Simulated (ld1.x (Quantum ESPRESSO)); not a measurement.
# A PAW potential for thulium, from input to tests

Task: generate the file, and judge it by its errors in other configurations, its logarithmic derivatives, its ghosts and its cutoff.

Method: ld1.x (Quantum ESPRESSO) 7.5, LDA (PW92), scalar-relativistic.

**1. The design**

The settings as typed:

```
element                 : thulium (Tm, Z = 69)
type                    : PAW
frozen core             : [Kr] 4d10
valence charge          : 23
reference configuration : 4f13 5s2 5p6 5d0 6s1.5 6p0.5
partial waves           : 5s (bound): rcut 1.90, rcutus 2.45 bohr; 6s (bound): rcut 1.90, rcutus 2.45 bohr; 5p (bound): rcut 1.95, rcutus 2.45 bohr; 6p (bound): rcut 1.95, rcutus 2.45 bohr; 5d (bound, empty): rcut 2.25, rcutus 2.80 bohr; 5d channel at 5.25 Ry: rcut 2.25, rcutus 2.80 bohr; 4f (bound): rcut 1.05, rcutus 1.15 bohr; 4f channel at 2.95 Ry: rcut 1.05, rcutus 1.15 bohr
local potential         : all-electron potential smoothed inside 1.95 bohr (lloc = -1)
core correction         : Bessel-smoothed model core, default radius (core density twice the valence density)
augmentation charge     : PSQ, inside the norm-conserving radii
```

The nodes and maxima of the atom's own shells, from an earlier all-electron run, set the scale for the radii.

All-electron outer shells of the reference configuration (LDA (PW92), scalar-relativistic, ld1.x):

```csv
shell,level (eV),outermost node (bohr),outermost maximum (bohr)
4p,-326.47,0.26,0.49
4d,-172.26,0.24,0.50
5s,-54.38,0.59,1.10
5p,-27.88,0.64,1.26
6s,-4.51,1.49,3.21
4f,-4.12,–,0.49
6p,-1.55,1.83,4.61
5d,-1.53,0.72,2.07
```

**2. The generation run**

Tm.in reads:

```
 &input
   title='Tm', zed=69., rel=1, dft='PW', iswitch=3,
   config='[Xe] 4f13 5d0 6s1.5 6p0.5',
   nld=4, rlderiv=3.05, eminld=-6.0, emaxld=5.0, deld=0.02
 /
 &inputp
   pseudotype=3, lpaw=.true., tm=.true., lloc=-1, rcloc=1.95,
   nlcc=.true., new_core_ps=.true.,
   which_augfun='PSQ', rmatch_augfun_nc=.true.,
   file_pseudopw='Tm.UPF', file_wfcaegen='ae.wfc', file_wfcncgen='nc.wfc', file_beta='beta', file_chi='chi', file_wfcusgen='us.wfc'
 /
8
5S  1  0   2.00   0.00  1.90  2.45  0.0
6S  2  0   1.50   0.00  1.90  2.45  0.0
5P  2  1   6.00   0.00  1.95  2.45  0.0
6P  3  1   0.50   0.00  1.95  2.45  0.0
5D  3  2   0.00   0.00  2.25  2.80  0.0
5D  3  2   0.00   5.25  2.25  2.80  0.0
4F  4  3  13.00   0.00  1.05  1.15  0.0
4F  4  3   0.00   2.95  1.05  1.15  0.0
 &test
   configts(1)='4f13 5s2 5p6 5d0 6s1.5 6p0.5'
 /
```

Run with:

```sh
ld1.x < Tm.in > Tm.out
```

Output in Tm.out (without the banner and most projector matrices):

```text
     Program LD1 v.7.5
     --------------------------- All-electron run ----------------------------

     Tm
     scalar relativistic calculation

     atomic number is 69.00
     dft =PW   lsd =0 sic =0 latt =0  beta=0.20 tr2=1.0E-14
     Exchange-correlation= PW
                           (   1   4   0   0   0   0   0)
     mesh =1269 r(mesh) = 101.07810 a.u. xmin = -7.00 dx = 0.01250
     1 Ry =  13.60569312 eV, c = 137.03599908

     n l     nl                  e(Ry)          e(Ha)          e(eV)
     1 0     1S 1( 2.00)     -4354.0528     -2177.0264    -59239.9068
     2 0     2S 1( 2.00)      -734.7263      -367.3631     -9996.4604
     2 1     2P 1( 6.00)      -648.9657      -324.4828     -8829.6281
     3 0     3S 1( 2.00)      -165.1300       -82.5650     -2246.7083
     3 1     3P 1( 6.00)      -139.1647       -69.5823     -1893.4322
     4 0     4S 1( 2.00)       -32.5312       -16.2656      -442.6092
     4 1     4P 1( 6.00)       -23.9950       -11.9975      -326.4690
     3 2     3D 1(10.00)      -107.0532       -53.5266     -1456.5336
     5 0     5S 1( 2.00)        -3.9967        -1.9983       -54.3778
     5 1     5P 1( 6.00)        -2.0492        -1.0246       -27.8804
     4 2     4D 1(10.00)       -12.6607        -6.3303      -172.2571
     4 3     4F 1(13.00)        -0.3030        -0.1515        -4.1230
     5 2     5D 1( 0.00)        -0.1122        -0.0561        -1.5267
     6 0     6S 1( 1.50)        -0.3317        -0.1658        -4.5128
     6 1     6P 1( 0.50)        -0.1136        -0.0568        -1.5461

     final scf error:  2.2E-15 reached in  33 iterations

     Etot =  -27117.944576 Ry,  -13558.972288 Ha, -368958.432029 eV

     Ekin =   29472.124732 Ry,   14736.062366 Ha,  400988.684788 eV
     Encl =  -66668.146684 Ry,  -33334.073342 Ha, -907066.344865 eV
     Eh   =   10631.406869 Ry,    5315.703435 Ha,  144647.659330 eV
     Exc  =    -553.329493 Ry,    -276.664747 Ha,   -7528.431282 eV

     normalization and overlap integrals

     s(1S/1S) =  1.000000  <r> =   0.0200  <r2> =    0.0005  r(max) =   0.0126
     s(2S/2S) =  1.000000  <r> =   0.0849  <r2> =    0.0085  r(max) =   0.0718
     s(2P/2P) =  1.000000  <r> =   0.0754  <r2> =    0.0069  r(max) =   0.0588
     s(3S/3S) =  1.000000  <r> =   0.2212  <r2> =    0.0559  r(max) =   0.2026
     s(3P/3P) =  1.000000  <r> =   0.2205  <r2> =    0.0563  r(max) =   0.2001
     s(4S/4S) =  1.000000  <r> =   0.4981  <r2> =    0.2802  r(max) =   0.4623
     s(4P/4P) =  1.000000  <r> =   0.5288  <r2> =    0.3183  r(max) =   0.4860
     s(3D/3D) =  1.000000  <r> =   0.1999  <r2> =    0.0469  r(max) =   0.1638
     s(5S/5S) =  1.000000  <r> =   1.2296  <r2> =    1.7059  r(max) =   1.0952
     s(5P/5P) =  1.000000  <r> =   1.4736  <r2> =    2.4826  r(max) =   1.2566
     s(4D/4D) =  1.000000  <r> =   0.5719  <r2> =    0.3801  r(max) =   0.4983
     s(4F/4F) =  1.000000  <r> =   0.8092  <r2> =    0.9200  r(max) =   0.4921
     s(5D/5D) =  1.000000  <r> =   3.3904  <r2> =   14.9258  r(max) =   2.0717
     s(6S/6S) =  1.000000  <r> =   3.8599  <r2> =   17.0238  r(max) =   3.2088
     s(6P/6P) =  1.000000  <r> =   5.6513  <r2> =   36.9232  r(max) =   4.6108

     ------------------------ End of All-electron run ------------------------

     --------------------- Generating PAW atomic setup --------------------

      Generating local potential from pseudized AE potential:
      Matching radius rcloc =   1.9500

      Local pseudo, rcloc= 1.946 Estimated cut-off energy=     6.56 Ry

      Computing core charge for nlcc:

       r > 0.64 : true rho core
      Core charge pseudized with two Bessel functions
      Integrated core pseudo-charge :  26.94
      Wfc-us  5S rcutus= 2.437  Estimated cut-off energy=     9.72 Ry
      Wfc-us  6S rcutus= 2.437  Estimated cut-off energy=    19.86 Ry
      Wfc-us  5P rcutus= 2.437  Estimated cut-off energy=    14.41 Ry
      Wfc-us  6P rcutus= 2.437  Estimated cut-off energy=    26.87 Ry
      Wfc-us  5D rcutus= 2.832  Estimated cut-off energy=    14.07 Ry
      Wfc-us  5D rcutus= 2.832  Estimated cut-off energy=    17.98 Ry
      Wfc-us  4F rcutus= 1.151  Estimated cut-off energy=   119.51 Ry
      Wfc-us  4F rcutus= 1.151  Estimated cut-off energy=   197.97 Ry

     Required augmentation: PSQ   radius:    2.800000
      Problem with multipole  4  1:  6  2 l3=  3      0.0000126

     Q pseudized with Bessel functions
     Expected ecutrho=     568.4507 due to l1=  3   l2=  3

     Estimated PAW energy = -929.727456 Ryd

     The PAW screened D coefficients
     0.74409     2.95711     0.00000     0.00000     0.00000     0.00000
     0.00000     0.00000
     2.95711     2.37680     0.00000     0.00000     0.00000     0.00000
     0.00000     0.00000
     0.00000     0.00000    -0.37810     0.46316     0.00000     0.00000
     0.00000     0.00000
     0.00000     0.00000     0.46316     0.16122     0.00000     0.00000
     0.00000     0.00000
     0.00000     0.00000     0.00000     0.00000    -0.02974     0.06597
     0.00000     0.00000
     0.00000     0.00000     0.00000     0.00000     0.06597     0.71458
     0.00000     0.00000
     0.00000     0.00000     0.00000     0.00000     0.00000     0.00000
    -5.71931    -4.84127
     0.00000     0.00000     0.00000     0.00000     0.00000     0.00000
    -4.84127    -8.65557

     The PAW descreened D coefficients (US)
     3.92122     0.97914     0.00000     0.00000     0.00000     0.00000
     0.00000     0.00000
     0.97914    -1.18305     0.00000     0.00000     0.00000     0.00000
     0.00000     0.00000
     0.00000     0.00000     1.77344     0.05749     0.00000     0.00000
     0.00000     0.00000
     0.00000     0.00000     0.05749   149.38289     0.00000     0.00000
     0.00000     0.00000
     0.00000     0.00000     0.00000     0.00000    -0.35139     1.14881
     0.00000     0.00000
     0.00000     0.00000     0.00000     0.00000     1.14881     3.92456
     0.00000     0.00000
     0.00000     0.00000     0.00000     0.00000     0.00000     0.00000
     8.99574     2.01744
     0.00000     0.00000     0.00000     0.00000     0.00000     0.00000
     2.01744    -7.25849

     ------------------- End of pseudopotential generation -------------------

     [... the all-electron block is printed once more ...]


     Computing logarithmic derivative in   3.03334
     Computing logarithmic derivative in   3.03334
     Computing the partial wave expansion
     R is outside the sphere for l=    0 j= 0.00
     R is outside the sphere for l=    0 j= 0.00
     R is outside the sphere for l=    1 j= 0.00
     R is outside the sphere for l=    1 j= 0.00
     R is outside the sphere for l=    2 j= 0.00
     R is outside the sphere for l=    2 j= 0.00
     R is outside the sphere for l=    3 j= 0.00
     R is outside the sphere for l=    3 j= 0.00

     ---------------------- Testing the pseudopotential ----------------------

     Tm
     scalar relativistic calculation

     atomic number is 69.00   valence charge is 23.00
     dft = SLA  PW   NOGX NOGC   lsd =0 sic =0 latt =0  beta=0.20 tr2=1.0E-14
     mesh =1269 r(mesh) = 101.07810 xmin = -7.00 dx = 0.01250

     n l     nl             e AE (Ry)        e PS (Ry)    De AE-PS (Ry)
     4 3     4F   1(13.00)       -0.30303       -0.30320        0.00016
     1 0     5S   1( 2.00)       -3.99669       -3.99683        0.00014
     2 1     5P   1( 6.00)       -2.04917       -2.04930        0.00013
     3 2     5D   1( 0.00)       -0.11221       -0.11228        0.00007
     2 0     6S   1( 1.50)       -0.33168       -0.33174        0.00005
     3 1     6P   1( 0.50)       -0.11364       -0.11366        0.00002

     eps = 6.8E-16  iter = 17

     Etot =  -27117.944576 Ry,  -13558.972288 Ha, -368958.432029 eV
     Etotps =  -929.727482 Ry,    -464.863741 Ha,  -12649.586811 eV

     Ekin =     803.596211 Ry,     401.798105 Ha,   10933.483440 eV
     Encl =   -1603.330961 Ry,    -801.665480 Ha,  -21814.429028 eV
     Ehrt =     423.336562 Ry,     211.668281 Ha,    5759.787351 eV
     Ecxc =    -553.329294 Ry,    -276.664647 Ha,   -7528.428574 eV
     (Ecc =    -110.887806 Ry,     -55.443903 Ha,   -1508.705455 eV)

     ---------------------- End of pseudopotential test ----------------------
```

Run time: 2.6 s. Hardware: 1 thread of Neoverse-V1, shared host. (Generation and the later configuration tests together.)

Partial waves on a coarse radial grid (AE all-electron, PS pseudo):

| r (bohr) | 6s AE | 6s PS |
| --- | --- | --- |
| 0.140 | 0.0946 | 0.2415 |
| 0.280 | -0.0577 | 0.4583 |
| 0.420 | -0.1523 | 0.6292 |
| 0.560 | -0.0212 | 0.7390 |
| 0.700 | 0.1401 | 0.7803 |
| 0.840 | 0.2374 | 0.7544 |
| 0.980 | 0.2592 | 0.6699 |
| 1.120 | 0.2231 | 0.5415 |
| 1.260 | 0.1510 | 0.3865 |
| 1.400 | 0.0605 | 0.2227 |
| 1.540 | -0.0358 | 0.0652 |
| 1.680 | -0.1298 | -0.0752 |
| 1.820 | -0.2169 | -0.1927 |
| 1.960 | -0.2943 | -0.2867 |
| 2.100 | -0.3612 | -0.3602 |
| 2.240 | -0.4173 | -0.4175 |
| 2.380 | -0.4632 | -0.4632 |
| 2.520 | -0.4995 | -0.4995 |
| 2.660 | -0.5273 | -0.5273 |
| 2.800 | -0.5474 | -0.5474 |
| 2.940 | -0.5607 | -0.5607 |
| 3.080 | -0.5682 | -0.5682 |
| 3.220 | -0.5706 | -0.5706 |
| 3.360 | -0.5687 | -0.5687 |
| 3.500 | -0.5631 | -0.5631 |
| 3.640 | -0.5545 | -0.5545 |

**3. Configuration tests**

Tm.test.in reads:

```
 &input
   title='Tm', zed=69., rel=1, dft='PW', iswitch=2,
   config='[Xe] 4f13 5d0 6s1.5 6p0.5'
 /
 &test
   file_pseudo='Tm.UPF', nconf=10,
   configts(1)='4f13 5s2 5p6 5d0 6s1.5 6p0.5',
   configts(2)='4f13 5s2 5p6 5d0 6s2 6p0',
   configts(3)='4f13 5s2 5p6 5d0 6s1 6p0',
   configts(4)='4f13 5s2 5p6 5d0 6s0 6p0',
   configts(5)='4f13 5s2 5p5 5d0 6s2 6p0',
   configts(6)='4f13 5s2 5p6 5d0 6s0 6p2',
   configts(7)='4f13 5s2 5p6 5d0.5 6s1.5 6p0',
   configts(8)='4f13 5s2 5p6 5d1 6s0 6p0',
   configts(9)='4f13 5s2 5p6 5d0 6s1.5 6p0.5', lsdts(9)=1,
   configts(10)='4f13 5s2 5p6 5d0 6s2 6p0', lsdts(10)=1
 /
```

Run with:

```sh
ld1.x < Tm.test.in > Tm.test.out
```

Tm.test.out, the pseudopotential blocks, each with the warnings that came before it, shortened:

```text
     ---------------------- Testing the pseudopotential ----------------------

     Tm
     scalar relativistic calculation

     atomic number is 69.00   valence charge is 23.00
     dft =SLA  PW   NOGX NOGC   lsd =0 sic =0 latt =0  beta=0.20 tr2=1.0E-14
     mesh =1269 r(mesh) = 101.07810 xmin = -7.00 dx = 0.01250

     n l     nl             e AE (Ry)        e PS (Ry)    De AE-PS (Ry)
     4 3     4F   1(13.00)       -0.30303       -0.30320        0.00016
     1 0     5S   1( 2.00)       -3.99669       -3.99683        0.00014
     2 1     5P   1( 6.00)       -2.04917       -2.04930        0.00013
     3 2     5D   1( 0.00)       -0.11221       -0.11228        0.00007
     2 0     6S   1( 1.50)       -0.33168       -0.33174        0.00005
     3 1     6P   1( 0.50)       -0.11364       -0.11366        0.00002

     eps = 1.4E-15  iter = 17

     Etot =  -27117.944576 Ry,  -13558.972288 Ha, -368958.432028 eV
     Etotps =  -929.727482 Ry,    -464.863741 Ha,  -12649.586812 eV

     Ekin =     803.596211 Ry,     401.798105 Ha,   10933.483440 eV
     Encl =   -1603.330961 Ry,    -801.665481 Ha,  -21814.429030 eV
     Ehrt =     423.336562 Ry,     211.668281 Ha,    5759.787352 eV
     Ecxc =    -553.329294 Ry,    -276.664647 Ha,   -7528.428574 eV
     (Ecc =    -110.887806 Ry,     -55.443903 Ha,   -1508.705455 eV)

     ---------------------- End of pseudopotential test ----------------------

     BEWARE! Errors in PS-KS equations
     Warning: n=1, l=0 expected 0 nodes, found 1
     Warning: n=2, l=0 expected 1 nodes, found 2
     Warning: n=2, l=1 expected 0 nodes, found 1
     ---------------------- Testing the pseudopotential ----------------------

     Tm
     [...]
     n l     nl             e AE (Ry)        e PS (Ry)    De AE-PS (Ry)
     4 3     4F   1(13.00)       -0.24379       -0.24756        0.00377
     1 0     5S   1( 2.00)       -3.93554       -3.93554        0.00000
     2 1     5P   1( 6.00)       -1.98855       -2.58512        0.59657  !
     3 2     5D   1( 0.00)       -0.06993       -0.06993        0.00000
     2 0     6S   1( 2.00)       -0.29632       -0.08890       -0.20743  !
     3 1     6P   1( 0.00)       -0.08590       -0.08590        0.00000

     eps = 5.5E-15  iter = 29

     Etot =  -27118.051475 Ry,  -13559.025737 Ha, -368959.886456 eV
     Etotps =  -514.831162 Ry,    -257.415581 Ha,   -7004.634805 eV
     dEtot_ae =      -0.106899 Ry
     dEtot_ps =     414.896320 Ry,   Delta E=    -415.003218 Ry

     [...]
     ---------------------- End of pseudopotential test ----------------------
```

9 tests gave no usable energy difference (4f13 5s2 5p6 5d0 6s2 6p0; 4f13 5s2 5p6 5d0 6s1 6p0; 4f13 5s2 5p6 5d0 6s0 6p0; 4f13 5s2 5p5 5d0 6s2 6p0; others); the test run stopped with "negative rho".

**4. Logarithmic derivatives**

Taken from the files of the generation run. The phase is arctan(r·u′/u) with u = r·R, unwrapped, with energies in Ry. A pole is an energy at which the radial function vanishes at the test radius. The pseudo phase is shifted by a multiple of π to meet the all-electron one at the reference energy. Levels narrower than the energy grid can be missing from the poles. Left out: p, where the overlap operator is not positive , so their phases aren't trusted. The last column is the largest difference on the grid between −1 and +1 Ry.

| channel | radius (bohr) | reference (Ry) | poles AE | poles PS | window around the reference with phases within 0.05 rad (Ry) | largest difference near zero (rad) |
| --- | --- | --- | --- | --- | --- | --- |
| s | 3.03 | -0.33 | -3.98, 1.77 | -3.98, 1.79 | below 4.1 | 0.001 |
| d | 3.03 | -0.11 | 0.57 | 0.56 | below 2.2 | 0.004 |
| f | 3.03 | -0.30 | -0.28, 3.28 | -0.28, 3.28 | the whole range | 0.001 |

Phases (rad) along the scan:

| E (Ry) | d AE | d PS | s AE | s PS |
| --- | --- | --- | --- | --- |
| -6.00 | 1.435 | 1.435 | 1.424 | 1.424 |
| -5.48 | 1.428 | 1.428 | 1.415 | 1.415 |
| -4.96 | 1.421 | 1.420 | 1.403 | 1.403 |
| -4.44 | 1.412 | 1.411 | 1.384 | 1.384 |
| -3.92 | 1.401 | 1.401 | -1.686 | -1.686 |
| -3.40 | 1.388 | 1.387 | -1.763 | -1.762 |
| -2.88 | 1.370 | 1.370 | -1.791 | -1.791 |
| -2.36 | 1.347 | 1.346 | -1.825 | -1.825 |
| -1.84 | 1.312 | 1.311 | -1.878 | -1.877 |
| -1.32 | 1.253 | 1.252 | -1.971 | -1.971 |
| -0.80 | 1.115 | 1.113 | -2.191 | -2.191 |
| -0.28 | 0.363 | 0.361 | -3.009 | -3.009 |
| 0.24 | -1.369 | -1.371 | -4.188 | -4.187 |
| 0.76 | -1.636 | -1.640 | -4.518 | -4.516 |
| 1.28 | -1.773 | -1.781 | -4.644 | -4.642 |
| 1.80 | -1.953 | -1.971 | -4.716 | -4.713 |
| 2.32 | -2.465 | -2.538 | -4.770 | -4.766 |
| 2.84 | -3.879 | -3.937 | -4.822 | -4.814 |
| 3.36 | -4.393 | -4.404 | -4.884 | -4.870 |
| 3.88 | -4.550 | -4.553 | -4.982 | -4.948 |
| 4.40 | -4.628 | -4.629 | -5.198 | -5.094 |
| 4.92 | -4.678 | -4.678 | -6.020 | -5.502 |

**5. Plane-wave convergence, by spherical Bessel functions**

This step uses the generator's waves and projectors in a separate script. Basis: spherical Bessel functions vanishing at 20 bohr, q² up to the cutoff; potential fixed at the reference.

No cutoffs are read. The overlap operator is not positive in p (lowest eigenvalue -0.464), so the test is not defined there. The ghost test is not conclusive.

**6. Summary of results**

```
                                                quantity                        value
                                                 cutoffs               not determined
                                            bound ghosts               not determined
                                     configuration tests  no usable energy difference
largest phase difference near zero energy, channels read                    0.004 rad
         lowest eigenvalue of the overlap (Bessel basis)                   -0.464 (p)
               density cutoff estimated by the generator                       568 Ry
```

The overlap operator is not positive definite in p, so a plane-wave run would break down once the basis is large enough. The test run broke off, so later configurations gave nothing; no test gave an energy difference. No cutoffs are read. Ghosts could not be judged. Near zero energy the phases of the channels with partial waves that could be evaluated agree within 0.004 rad.
